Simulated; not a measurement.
# SnPb3: a trial structure relaxed

Where does SnPb3 go from the start given, Cu3Au (L1_2) type (Pm-3m, No. 221)?

Computed with an electronic-structure code (DFT PBE, scalar-relativistic, plane waves, PAW, unless a step's input says otherwise).

### 1 Starting point

The structure is cubic, space group Pm-3m (No. 221). Conventional cell: a = 4.941 Å, b = 4.941 Å, c = 4.941 Å, α = 90.00°, β = 90.00°, γ = 90.00°. Sn (site symmetry m-3m) has 12 Pb at 3.49 Å as nearest neighbours. Pb (site symmetry 4/mmm) has 4 Sn at 3.49 Å and 8 Pb at 3.49 Å as nearest neighbours.

Coordinates:

```
Sn Pb
1.0
     4.94086    0.00000    0.00000
     0.00000    4.94086    0.00000
     0.00000    0.00000    4.94086
Sn Pb
1 3
Direct
  0.00000 0.00000 0.00000
  0.00000 0.50000 0.50000
  0.50000 0.00000 0.50000
  0.50000 0.50000 0.00000
```

### 2 Probe: one point at the start

Input file input.yaml:

```yaml
crystal:
  lattice:
    - [4.9408627247, 0.0, 0.0]
    - [0.0, 4.9408627247, 0.0]
    - [0.0, 0.0, 4.9408627247]
  atoms:
    - { symbol: Sn, position: [0.0, 0.0, 0.0] }
    - { symbol: Pb, position: [0.0, 0.5, 0.5] }
    - { symbol: Pb, position: [0.5, 0.0, 0.5] }
    - { symbol: Pb, position: [0.5, 0.5, 0.0] }
basis:
  ecutwfc: 420
kpoints:
  mp_grid: { grid: [4, 4, 4] }
hamiltonian:
  xc: pbe
scf:
  occupations: { method: gaussian, width: 0.1 }
  lower_state_search: "off"
output:
  forces: true
  stress: true
  eigenvalues: true
```

Started as:

```sh
$ dft run input.yaml --threads 1 --pin off --max-ram 2560MiB --backend cpu --events-out ev --progress --plain --runs-dir out
```

What it wrote, cut to the lines that bear on the results:

```text
Warning: RAYON_NUM_THREADS=1 ignored (pool sized by the plan → 1); use --threads N
[...]
Pseudopotentials: kind: paw
Pseudopotential: Sn, paw, valence charge 14, recommended cutoff 420 eV (normal), Sn.paw
Pseudopotential: Pb, paw, valence charge 14, recommended cutoff 420 eV (normal), Pb.paw
Functional definition: PBE
[...]
Crystal: 4 atoms, lattice volume = 120.617 Å³
Basis set: ecut = 420 eV, 2373 PW (Γ), exchange–correlation on 72×72×72 points (8 copies of the dense FFT grid, shifted against one another)
Bands: 34, of which v1, the nominal top of the filled ones, is band 28 counted from 1 (27 counted from 0)
Symmetry: 48 space group operations
Space group: Pm-3m (ITA 221), of the structure as read, at distance tolerance 4.9e-5 Å
k-points: 10 of 64
[...]
SCF iter   1: F=—  HF=-41743.530328 eV  |F-HF|=—  |Δ(HF+E_count)|=         —  Δρ=1.00e-3  dr2=3.66e-3  ethr=1.77e-3  ⟨swp⟩=7.9  Hψ=1655  notcnv=0
[...]
SCF iter   6: F=-41743.528417 eV  HF=-41743.528417 eV  |F-HF|=8.00e-11  |Δ(HF+E_count)|=   2.43e-8  Δρ=1.40e-6  dr2=1.98e-9  ethr=1.76e-10  ⟨swp⟩=6.6  Hψ=1621  notcnv=0
[...]
SCF converged after 6 iterations
Free energy (F): -41743.528417 eV
[...]
E sigma→0 (E₀):  -41743.524400 eV
Entropy (-TS):   -0.008034 eV (-2.009 meV/atom)
Fermi energy:    11.065319 eV
[...]
--- Forces (eV/Å), atoms counted from 1 ---
  atom   1  Sn    -0.00000000     0.00000000     0.00000000
  atom   2  Pb     0.00000000     0.00000000     0.00000000
  atom   3  Pb    -0.00000000    -0.00000000     0.00000000
  atom   4  Pb     0.00000000     0.00000000     0.00000000
[...]
--- Stress (GPa, compression-positive) ---
        0.617819       0.000000       0.000000
        0.000000       0.617819       0.000000
        0.000000       0.000000       0.617819
  P = ⅓ Tr σ = 0.6178 GPa (6.178 kbar)
--- Band table (eV; the first three rows and the last of 10) ---
[...]
```

Run time: 2.4 s. Hardware: 1 thread of Arm Neoverse V2, shared host; peak memory 0.36 GiB.

From the probe: pressure 0.6 GPa, largest force 0.00 eV/Å, gap on this mesh none (metal). By this gap the next run takes a mesh of 10×10×10.

### 3 Full relaxation

input.yaml, as its differences from that of step 2:

```diff
@@ -13,3 +13,3 @@
 kpoints:
-  mp_grid: { grid: [4, 4, 4] }
+  mp_grid: { grid: [10, 10, 10] }
 hamiltonian:
@@ -18,3 +18,2 @@
   occupations: { method: gaussian, width: 0.1 }
-  lower_state_search: "off"
 output:
@@ -23 +22,6 @@
   eigenvalues: true
+relax:
+  adjacent_minimum: "off"
+  f_tol: 0.01
+  max_steps: 80
+  cell: { stress_tol: 0.05 }
```

Started as:

```sh
$ dft run input.yaml --threads 1 --pin off --max-ram 2560MiB --backend cpu --events-out ev --progress --plain --runs-dir out
```

What it wrote:

```text
Warning: RAYON_NUM_THREADS=1 ignored (pool sized by the plan → 1); use --threads N
Engine: dft, aarch64-unknown-linux-gnu
[... 4 set-up lines as earlier in the session ...]
  parameter kappa = 0.804
  parameter beta = 0.06672455060314922
  exchange = pbe_x(kappa = kappa, mu = beta*pi^2/3)
  correlation = pbe_c(beta = beta)
Crystal: 4 atoms, lattice volume = 120.617 Å³
Basis set: ecut = 420 eV, 2373 PW (Γ), exchange–correlation on 72×72×72 points (8 copies of the dense FFT grid, shifted against one another)
Bands: 34, of which v1, the nominal top of the filled ones, is band 28 counted from 1 (27 counted from 0)
[... 2 set-up lines as earlier in the session ...]
k-points: 56 of 1000
Non-local potential: Sn, projectors of the file, l = 0: 2, l = 1: 2, l = 2: 2, l = 3: 2
Non-local potential: Pb, projectors of the file, l = 0: 2, l = 1: 2, l = 2: 2, l = 3: 2
PAW form: soft (Blöchl's): semilocal exchange-correlation on the pseudo side does not see the compensation charge
PAW one-centre angular grid: Sn, 590 points (default); XC on 64 Gauss nodes
PAW one-centre angular grid: Pb, 590 points (default); XC on 64 Gauss nodes
Initial density: superposition of atomic densities (neutral atoms: chi_scale 0, normalization atom), corrected by the library's trained network
Initial wavefunctions: pseudopotential atomic-orbital guess
Functional: x = pbe(κ = 0.804, μ = 0.2195149727645171), c = pbe(β = 0.06672455060314922)
SCF iter   1: F=—  HF=-41743.374766 eV  |F-HF|=—  |Δ(HF+E_count)|=         —  Δρ=7.88e-4  dr2=9.61e-4  ethr=1.77e-3  ⟨swp⟩=8.6  Hψ=9534  notcnv=0
preconditioner: auto → Kerker (q_TF=auto, 2.401 Å⁻¹)  [metal: Δε(μ)=0.048 eV  Ē_g=16.747 eV  σ=0.100 eV  W_gap=0.27  n_scr=26 (ndim 8)  ℏωp=25.3 eV  f_vac=0.000  D(μ)=1.37/eV (n_scr^D=6)]
SCF iter   2: F=—  HF=-41743.373987 eV  |F-HF|=—  |Δ(HF+E_count)|=   7.79e-4  Δρ=5.93e-4  dr2=3.90e-4  ethr=1.72e-6  ⟨swp⟩=2.2  Hψ=3917  notcnv=0  defer=3
SCF iter   3: F=—  HF=-41743.374051 eV  |F-HF|=—  |Δ(HF+E_count)|=   6.47e-5  Δρ=1.94e-4  dr2=7.19e-5  ethr=6.96e-7  ⟨swp⟩=2.0  Hψ=3071  notcnv=0  defer=3
SCF iter   4: F=—  HF=-41743.374058 eV  |F-HF|=—  |Δ(HF+E_count)|=   6.76e-6  Δρ=1.14e-4  dr2=1.41e-5  ethr=1.28e-7  ⟨swp⟩=2.2  Hψ=3393  notcnv=0  defer=3
SCF iter   5: F=—  HF=-41743.374057 eV  |F-HF|=—  |Δ(HF+E_count)|=   1.27e-6  Δρ=4.18e-5  dr2=1.36e-6  ethr=2.51e-8  ⟨swp⟩=2.0  Hψ=3404  notcnv=0  defer=3
SCF iter   6: F=—  HF=-41743.374057 eV  |F-HF|=—  |Δ(HF+E_count)|=   2.85e-7  Δρ=1.19e-5  dr2=1.44e-7  ethr=2.43e-9  ⟨swp⟩=2.0  Hψ=3263  notcnv=0  defer=3
SCF iter   7: F=-41743.374057 eV  HF=-41743.374057 eV  |F-HF|=2.42e-9  |Δ(HF+E_count)|=   2.64e-8  Δρ=2.47e-6  dr2=6.62e-9  ethr=1.79e-10  ⟨swp⟩=8.5  Hψ=8565  notcnv=0
SCF 1 converged in 7 iterations: F = -41743.374057 eV  dr2 = 6.62e-9
relax step   1: F+E_penalty+E_count = -41743.37405652 eV  Δ(F+E_penalty+E_count) = +0.000e0 eV  max|allowed force component| = 9.857e-29 eV/Å  Δτ_max = 0.0000 Å  P = +1.351 GPa  Ω = 120.617 Å³  (7 SCF iters, dr2 threshold 1.00e-7 eV, accepted)
Crystal: 4 atoms, lattice volume = 125.000 Å³
Basis set: ecut = 420 eV, 2469 PW (Γ), exchange–correlation on 72×72×72 points (8 copies of the dense FFT grid, shifted against one another)
Initial density: handed on by an earlier stage of this run
Initial wavefunctions: those handed on with the density
iter 1 solved again at ethr=2.18e-6 eV; its pass at ethr=3.10e-3 eV (dr2=1.22e-3 eV) is discarded
SCF iter   1: F=—  HF=-41743.387828 eV  |F-HF|=—  |Δ(HF+E_count)|=         —  Δρ=5.65e-4  dr2=1.40e-3  ethr=2.18e-6  ⟨swp⟩=3.0  Hψ=12597  notcnv=0
preconditioner: auto → Kerker (q_TF=auto, 2.387 Å⁻¹)  [metal: Δε(μ)=0.052 eV  Ē_g=16.650 eV  σ=0.100 eV  W_gap=0.29  n_scr=26 (ndim 8)  ℏωp=24.9 eV  f_vac=0.000  D(μ)=1.47/eV (n_scr^D=6)]
SCF iter   2: F=—  HF=-41743.387579 eV  |F-HF|=—  |Δ(HF+E_count)|=   2.49e-4  Δρ=3.28e-4  dr2=4.93e-4  ethr=2.18e-6  ⟨swp⟩=1.2  Hψ=1927  notcnv=0
SCF iter   3: F=—  HF=-41743.387461 eV  |F-HF|=—  |Δ(HF+E_count)|=   1.18e-4  Δρ=7.45e-5  dr2=1.85e-5  ethr=8.80e-7  ⟨swp⟩=2.0  Hψ=2129  notcnv=0
SCF iter   4: F=—  HF=-41743.387464 eV  |F-HF|=—  |Δ(HF+E_count)|=   3.01e-6  Δρ=2.22e-5  dr2=1.17e-6  ethr=3.30e-8  ⟨swp⟩=2.2  Hψ=2624  notcnv=0
SCF iter   5: F=-41743.387464 eV  HF=-41743.387464 eV  |F-HF|=8.37e-8  |Δ(HF+E_count)|=   1.77e-8  Δρ=1.13e-5  dr2=3.11e-7  ethr=7.14e-10  ⟨swp⟩=7.3  Hψ=7847  notcnv=0
SCF 2 converged in 5 iterations: F = -41743.387464 eV  dr2 = 3.11e-7
relax step   2: F+E_penalty+E_count = -41743.38746438 eV  Δ(F+E_penalty+E_count) = -1.341e-2 eV  max|allowed force component| = 2.071e-29 eV/Å  Δτ_max = 0.0000 Å  P = -0.266 GPa  Ω = 125.000 Å³  energy of the carried Pulay correction = -6.221e-4 eV  (5 SCF iters, dr2 threshold 4.00e-7 eV, accepted)
Crystal: 4 atoms, lattice volume = 124.257 Å³
iter 1 solved again at ethr=3.23e-7 eV; its pass at ethr=3.10e-3 eV (dr2=1.81e-4 eV) is discarded
SCF iter   1: F=—  HF=-41743.388225 eV  |F-HF|=—  |Δ(HF+E_count)|=         —  Δρ=9.24e-5  dr2=3.55e-5  ethr=3.23e-7  ⟨swp⟩=3.0  Hψ=10268  notcnv=0
preconditioner: auto → Kerker (q_TF=auto, 2.389 Å⁻¹)  [metal: Δε(μ)=0.044 eV  Ē_g=16.658 eV  σ=0.100 eV  W_gap=0.24  n_scr=26 (ndim 8)  ℏωp=24.9 eV  f_vac=0.000  D(μ)=1.45/eV (n_scr^D=6)]
SCF iter   2: F=—  HF=-41743.388229 eV  |F-HF|=—  |Δ(HF+E_count)|=   3.78e-6  Δρ=5.30e-5  dr2=1.23e-5  ethr=6.35e-8  ⟨swp⟩=1.3  Hψ=1932  notcnv=0
SCF iter   3: F=—  HF=-41743.388226 eV  |F-HF|=—  |Δ(HF+E_count)|=   3.12e-6  Δρ=1.03e-5  dr2=3.50e-7  ethr=2.20e-8  ⟨swp⟩=2.0  Hψ=2201  notcnv=0
SCF iter   4: F=-41743.388226 eV  HF=-41743.388226 eV  |F-HF|=8.15e-10  |Δ(HF+E_count)|=   7.86e-8  Δρ=2.50e-6  dr2=1.21e-8  ethr=3.16e-10  ⟨swp⟩=7.1  Hψ=8167  notcnv=0
SCF 3 converged in 4 iterations: F = -41743.388226 eV  dr2 = 1.21e-8
relax step   3: F+E_penalty+E_count = -41743.38822578 eV  Δ(F+E_penalty+E_count) = -7.614e-4 eV  max|allowed force component| = 2.994e-29 eV/Å  Δτ_max = 0.0000 Å  P = -0.017 GPa  Ω = 124.257 Å³  energy of the carried Pulay correction = -5.193e-4 eV  (4 SCF iters, dr2 threshold 1.77e-7 eV, accepted)
Initial wavefunctions: pseudopotential atomic-orbital guess (no wavefunctions were taken with the density)
iter 1 solved again at ethr=5.60e-8 eV; its pass at ethr=3.10e-3 eV (dr2=3.13e-5 eV) is discarded
SCF iter   1: F=—  HF=-41743.388740 eV  |F-HF|=—  |Δ(HF+E_count)|=         —  Δρ=4.82e-5  dr2=4.38e-7  ethr=5.60e-8  ⟨swp⟩=3.6  Hψ=15333  notcnv=0
preconditioner: auto → Kerker (q_TF=auto, 2.389 Å⁻¹)  [metal: Δε(μ)=0.045 eV  Ē_g=16.659 eV  σ=0.100 eV  W_gap=0.25  n_scr=26 (ndim 8)  ℏωp=24.9 eV  f_vac=0.000  D(μ)=1.45/eV (n_scr^D=6)]
SCF iter   2: F=—  HF=-41743.388757 eV  |F-HF|=—  |Δ(HF+E_count)|=   1.72e-5  Δρ=2.46e-5  dr2=1.08e-7  ethr=7.83e-10  ⟨swp⟩=2.8  Hψ=3648  notcnv=0
SCF iter   3: F=—  HF=-41743.388759 eV  |F-HF|=—  |Δ(HF+E_count)|=   1.69e-6  Δρ=3.54e-6  dr2=6.15e-9  ethr=1.93e-10  ⟨swp⟩=2.0  Hψ=3114  notcnv=0
SCF iter   4: F=—  HF=-41743.388759 eV  |F-HF|=—  |Δ(HF+E_count)|=   1.82e-8  Δρ=4.53e-7  dr2=5.24e-10  ethr=1.10e-11  ⟨swp⟩=2.0  Hψ=2350  notcnv=0
SCF iter   5: F=—  HF=-41743.388759 eV  |F-HF|=—  |Δ(HF+E_count)|=  2.18e-11  Δρ=2.19e-7  dr2=1.05e-10  ethr=1.00e-12  ⟨swp⟩=2.7  Hψ=3448  notcnv=0
SCF iter   6: F=-41743.388759 eV  HF=-41743.388759 eV  |F-HF|=2.18e-11  |Δ(HF+E_count)|=  7.28e-12  Δρ=4.10e-8  dr2=4.08e-12  ethr=1.00e-12  ⟨swp⟩=5.4  Hψ=6677  notcnv=0
SCF 4 converged in 6 iterations: F = -41743.388759 eV  dr2 = 4.08e-12
relax step   4: F+E_penalty+E_count = -41743.38875894 eV  Δ(F+E_penalty+E_count) = -5.332e-4 eV  max|allowed force component| = 1.754e-29 eV/Å  Δτ_max = 0.0000 Å  P = -0.016 GPa  Ω = 124.257 Å³  stress off target by 1.64e-2 GPa  SCF on the basis re-selected at this cell (its energy is not comparable with the rows above)  (6 SCF iters)
basis re-selected at this cell: Δ(F+E_penalty+E_count) = -5.332e-4 eV, ΔP = +0.000 GPa vs the last step (what re-selecting the basis moved, of the pressure what is left beyond the Pulay correction that the steps carried, after the strain that the cell walked since its last selection, with what the two solves' SCF thresholds leave and, on support functions, any second-order correction that the steps lacked; it is no measure of the basis error at this ecutwfc). This SCF's stress stands 1.64e-2 GPa from its target on what of the cell is left free (relax.cell.stress_tol is 5.00e-2 GPa) and its largest allowed force component is 1.75e-29 eV/Å (relax.f_tol is 1.00e-2 eV/Å): within both
SCF converged after 6 iterations
Free energy (F): -41743.388759 eV
Harris-Foulkes:  -41743.388759 eV  (|F-HF|=2.18e-11)
Internal energy: -41743.381507 eV  (E = F + TS)
E sigma→0 (E₀):  -41743.385133 eV
Entropy (-TS):   -0.007251 eV (-1.813 meV/atom)
Fermi energy:    10.302990 eV
--- Per-component energies (eV) ---
  E_band       = -229.345044
  E_kinetic    = 1050.433856
  E_local      = -4009.249858  (includes V_loc(G=0)·N_el)
  E_nonlocal   = 1015.827405
  E_hartree    = 1780.949652
  E_xc         = -1044.496681
  E_vxc        = -492.717103  (∫ρ·V_xc dr)
  E_paw        = -35350.557354  (= ΣΔE_a)
  E_vpaw       = -1355.538785  (= ΣTr[D̂ρ^β])
  E_aug_tail   = 0.000135  (compensation charges beyond the density's cutoff)
  E_ewald      = -5186.288663
  E_smearing   = -0.007251  (= −TS)
  E_closure    = -0.000000  (closes the sum)
  Σ components = -41743.388759   (vs F -41743.388759, Δ=0.00e0)
--- Forces (eV/Å), atoms counted from 1 ---
  atom   1  Sn    -0.00000000     0.00000000    -0.00000000
  atom   2  Pb     0.00000000     0.00000000     0.00000000
  atom   3  Pb     0.00000000    -0.00000000     0.00000000
  atom   4  Pb    -0.00000000     0.00000000     0.00000000
  max |Σ_I F_I| component: 4.77e-29 eV/Å
--- Stress (GPa, compression-positive) ---
       -0.016351       0.000000      -0.000000
        0.000000      -0.016351      -0.000000
       -0.000000      -0.000000      -0.016351
  P = ⅓ Tr σ = -0.0164 GPa (-0.164 kbar)
--- Band table (eV; the first three rows and the last of 56) ---
  k-point 0: bands = ["-11.2297", "-11.2297", "-11.2297", "-11.2291", "-11.2291", "-6.9321", "-6.9321", "-6.9321", "-6.9073", "-6.8166", "-6.8166", "-6.7169", "-6.7169", "-6.7169", "-6.6585", "-6.6585", "-6.5983", "-6.5565", "-6.5565", "-6.5565", "-1.0882", "3.4810", "3.4810", "4.8249", "7.0642", "7.0642", "7.0642", "12.1083", "12.1083", "12.1083", "12.3215", "12.3215", "12.3215", "15.3127"]
  k-point 1: bands = ["-11.2297", "-11.2296", "-11.2296", "-11.2290", "-11.2288", "-6.9309", "-6.9240", "-6.9240", "-6.9015", "-6.8159", "-6.8116", "-6.7182", "-6.7177", "-6.7177", "-6.6632", "-6.6585", "-6.6026", "-6.5661", "-6.5661", "-6.5565", "-1.0271", "3.2377", "3.4926", "4.6972", "7.1400", "7.1400", "7.5394", "11.8633", "11.8845", "11.8845", "12.0096", "12.3129", "12.3129", "15.4634"]
  k-point 2: bands = ["-11.2296", "-11.2293", "-11.2293", "-11.2288", "-11.2280", "-6.9276", "-6.9003", "-6.9003", "-6.8852", "-6.8139", "-6.7974", "-6.7216", "-6.7199", "-6.7199", "-6.6769", "-6.6583", "-6.6151", "-6.5936", "-6.5936", "-6.5565", "-0.8445", "2.6131", "3.5237", "4.5863", "7.3656", "7.3656", "8.5784", "11.2012", "11.2012", "11.3641", "11.4181", "12.5192", "12.5192", "15.7448"]
  k-point 55: bands = ["-11.2307", "-11.2307", "-11.2307", "-11.2249", "-11.2249", "-6.8539", "-6.8494", "-6.8494", "-6.8494", "-6.8323", "-6.8323", "-6.8323", "-6.6879", "-6.6879", "-6.6856", "-6.6856", "-6.6856", "-6.5881", "-6.5881", "-6.5881", "2.1131", "2.1131", "2.1131", "3.6650", "6.1477", "6.1686", "6.1686", "6.1686", "15.3173", "15.3173", "15.3173", "15.6824", "15.6824", "15.7525"]
--- Relaxed structure (3 steps of the walk, 3 accepted, 1 SCFs on fresh bases) ---
  F+E_penalty+E_count = -41743.38875894 eV   max|allowed force component| = 1.754e-29 eV/Å   (the final SCF, on the basis selected at the relaxed cell)
  cell:  # Å, volume = 124.2574 Å³
    - [4.990079409429277, 4.172848212839011e-34, -5.135813185032629e-34]
    - [9.30866139787164e-34, 4.990079409429277, 0.0]
    - [-5.135813185032629e-34, 0.0, 4.990079409429277]
  atoms:
    - { symbol: Sn, position: [3.248302391021696e-36, -2.2585852563861747e-36, -4.060377988987153e-37] }
    - { symbol: Pb, position: [-9.744907173548106e-36, 0.5, 0.5] }
    - { symbol: Pb, position: [0.5, 4.8470762243695986e-36, 0.5] }
    - { symbol: Pb, position: [0.5, 0.5, -4.060377989016625e-37] }
```

Wall time 48 s (1 thread of Arm Neoverse V2, shared host); peak memory 0.49 GiB.

The steps of the relaxation:

```
step  E - E(step 1) (eV/cell)  largest force component (eV/Å)  pressure (GPa)  volume (Å³)
   1                   0.0000                          0.0000            1.35       120.62
   2                  -0.0134                          0.0000           -0.27       125.00
   3                  -0.0142                          0.0000           -0.02       124.26
   4                  -0.0147                          0.0000           -0.02       124.26
```

Step 1 is the start. Step 4 repeats the geometry before it on a plane-wave basis chosen anew for that cell, so its energy need not be comparable with the rows above.

|  | before | after | change |
| --- | --- | --- | --- |
| a (Å) | 4.941 | 4.990 | +1.0 % |
| b (Å) | 4.941 | 4.990 | +1.0 % |
| c (Å) | 4.941 | 4.990 | +1.0 % |
| volume (Å³/atom) | 30.15 | 31.06 | +3.0 % |
| shortest distance (Å) | 3.494 | 3.529 | +1.0 % |
| space group (0.01 Å) | Pm-3m | Pm-3m | same |

Forces and stress were held to the start's 48 operations: a distortion of lower symmetry was not tested.

### 4 Changing settings: spin_polarized true

Input file input.yaml:

```yaml
crystal:
  lattice:
    - [4.9900794094, 0.0, 0.0]
    - [0.0, 4.9900794094, 0.0]
    - [0.0, 0.0, 4.9900794094]
  atoms:
    - { symbol: Sn, position: [0.0, 0.0, 0.0] }
    - { symbol: Pb, position: [0.0, 0.5, 0.5] }
    - { symbol: Pb, position: [0.5, 0.0, 0.5] }
    - { symbol: Pb, position: [0.5, 0.5, 0.0] }
basis:
  ecutwfc: 420
kpoints:
  mp_grid: { grid: [10, 10, 10] }
hamiltonian:
  xc: pbe
scf:
  occupations: { method: gaussian, width: 0.1 }
output:
  forces: true
  eigenvalues: true
  stress: true
magnetization:
  spin_polarized: true
```

Started as:

```sh
$ dft run input.yaml --threads 1 --pin off --max-ram 2560MiB --backend cpu --events-out ev --progress --plain --runs-dir out
```

What it wrote, cut to the lines that bear on the results:

```text
Warning: RAYON_NUM_THREADS=1 ignored (pool sized by the plan → 1); use --threads N
[...]
[... 4 set-up lines as earlier in the session ...]
[...]
Crystal: 4 atoms, lattice volume = 124.257 Å³
Basis set: ecut = 420 eV, 2469 PW (Γ), exchange–correlation on 72×72×72 points (8 copies of the dense FFT grid, shifted against one another)
Bands: 34, of which v1, the nominal top of the filled ones, is band 28 counted from 1 (27 counted from 0)
[... 1 set-up line as earlier in the session ...]
Space group: Pm-3m (ITA 221), of the structure as read, at distance tolerance 5.0e-5 Å
k-points: 56 of 1000
[...]
SCF converged after 11 iterations
Magnetization: 0.0000 μB (28.0000 up, 28.0000 down)
Absolute magnetization: 0.0000 μB (∫|ρ↑−ρ↓|)
Spin contamination: 0.0000 ħ² per cell (⟨S²⟩ above its minimum at these occupations)
Per-site moments (μB) at R_I (Å): [(0.0, 1.455514082981517), (0.0, 1.455514082981517), (0.0, 1.455514082981517), (0.0, 1.455514082981517)]
Free energy (F): -41743.388759 eV
[...]
E sigma→0 (E₀):  -41743.385133 eV
Entropy (-TS):   -0.007252 eV (-1.813 meV/atom)
Fermi energy:    10.302976 eV
[...]
--- Forces (eV/Å), atoms counted from 1 ---
  atom   1  Sn    -0.00000000     0.00000000     0.00000000
  atom   2  Pb     0.00000000     0.00000000     0.00000000
  atom   3  Pb    -0.00000000    -0.00000000    -0.00000000
  atom   4  Pb     0.00000000    -0.00000000    -0.00000000
[...]
--- Stress (GPa, compression-positive) ---
       -0.016346      -0.000000       0.000000
       -0.000000      -0.016346       0.000000
        0.000000       0.000000      -0.016346
  P = ⅓ Tr σ = -0.0163 GPa (-0.163 kbar)
--- Band table (eV; the first three rows and the last of 112) ---
[...]
```

Wall time 21 s (1 thread of Arm Neoverse V2, shared host); peak memory 0.59 GiB.

```
    run     ending  energy change  pressure (GPa)  gap (eV)  force (eV/Å)  cycles  time
 step 3  converged              0             0.0      0.00          0.00       -  48 s
variant  converged   0.0 meV/atom             0.0      0.00          0.00      11  21 s
```


### 5 Results

Formation energies count from the elements, computed with the same settings in runs not shown here.

| quantity | value |
| --- | --- |
| cell | a = 4.990 Å, b = 4.990 Å, c = 4.990 Å, α = 90.00°, β = 90.00°, γ = 90.00° |
| space group | Pm-3m (No. 221) |
| volume | 31.06 Å³/atom |
| gap on the mesh | none (metal) |
| formation energy from the elements | +0.016 eV/atom |

**Reading.** The space group stayed Pm-3m, and from the first guess the volume went from 30.15 to 31.06 Å³/atom. The formation energy of +0.02 eV/atom is positive, so the elements lie lower than this structure; another structure of the compound can lie lower. Spin-orbit coupling is left out for Pb.
